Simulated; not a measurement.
## C₂H₇OSb, SMILES [CH3][Sb]([CH3])[OH]: a rigid torsion scan, step by step

With the DFT code, driven from Python.

Notebook, run cell by cell (the value of a cell's last expression is shown):

**Cell 1**
```python
import dft as az
from ase import Atoms
```

**Cell 2**
```python
atoms = Atoms(['C', 'Sb', 'C', 'O', 'H', 'H', 'H', 'H', 'H', 'H', 'H'], positions=[
    (-0.3654, 1.3473, -0.5711),
    (0.3903, -0.5682, -1.0299),
    (1.097, -0.8024, 0.978),
    (-1.2843, -1.4584, -0.5728),
    (0.42, 2.1105, -0.4893),
    (-0.9972, 1.367, 0.3586),
    (-1.05, 1.7163, -1.408),
    (1.4735, -1.8415, 1.1437),
    (2.008, -0.1219, 1.1887),
    (0.3338, -0.5377, 1.7389),
    (-1.9603, -1.268, -1.3162),
])
```

**Cell 3**
```python
# relax first, so that the scan starts from a minimum
first = (
    az.Crystal.molecule_from_ase(atoms).calculation()
    .basis(gaussian='def2-SVP')
    .functional('HF')
    .relax(force_tolerance=0.02, max_steps=80)
)
atoms.positions = first.run(threads=1, backend='cpu').report['positions_ang']
```

**Cell 4**
```python
start = atoms.get_dihedral(2, 1, 0, 4)
energies = {}
for turn in range(0, 121, 15):
    turned = atoms.copy()
    turned.set_dihedral(2, 1, 0, 4, start + turn, indices=[0, 4, 5, 6])
    calculation = az.Crystal.molecule_from_ase(turned).calculation().basis(gaussian='def2-SVP').functional('HF')
    energies[round((start + turn) % 360)] = calculation.run(threads=1, backend='cpu').report['free_energy_ev']
floor = min(energies.values())
print('dihedral C2-Sb1-C0-H4 (deg)   E - E(min) (kJ/mol)')
for angle, e in sorted(energies.items()):
    print(f'{angle:8d} {96.485332 * (e - floor):14.3f}  ' + '#' * int(30 * (e - floor) / max(max(energies.values()) - floor, 1e-9)))
```
Output:
```text
dihedral C2-Sb1-C0-H4 (deg)   E - E(min) (kJ/mol)
      63          0.000
      78          0.557  ####
      93          1.954  ##############
     108          3.419  ########################
     123          4.128  ##############################
     138          3.683  ##########################
     153          2.357  #################
     168          0.929  ######
     183          0.231  #
```

Caveats:
- The scan is rigid and the energies are electronic, in a modest basis. With rigid groups the curve can differ much from the relaxed path, the start wasn't checked as a minimum of this torsion, and equivalent turns needn't return to the same energy.
- def2 sets replace the cores of elements past krypton by effective core potentials.
- It ran for 50 s on 1 thread of Arm Neoverse V2, on a shared host, peak memory 0.29 GiB.
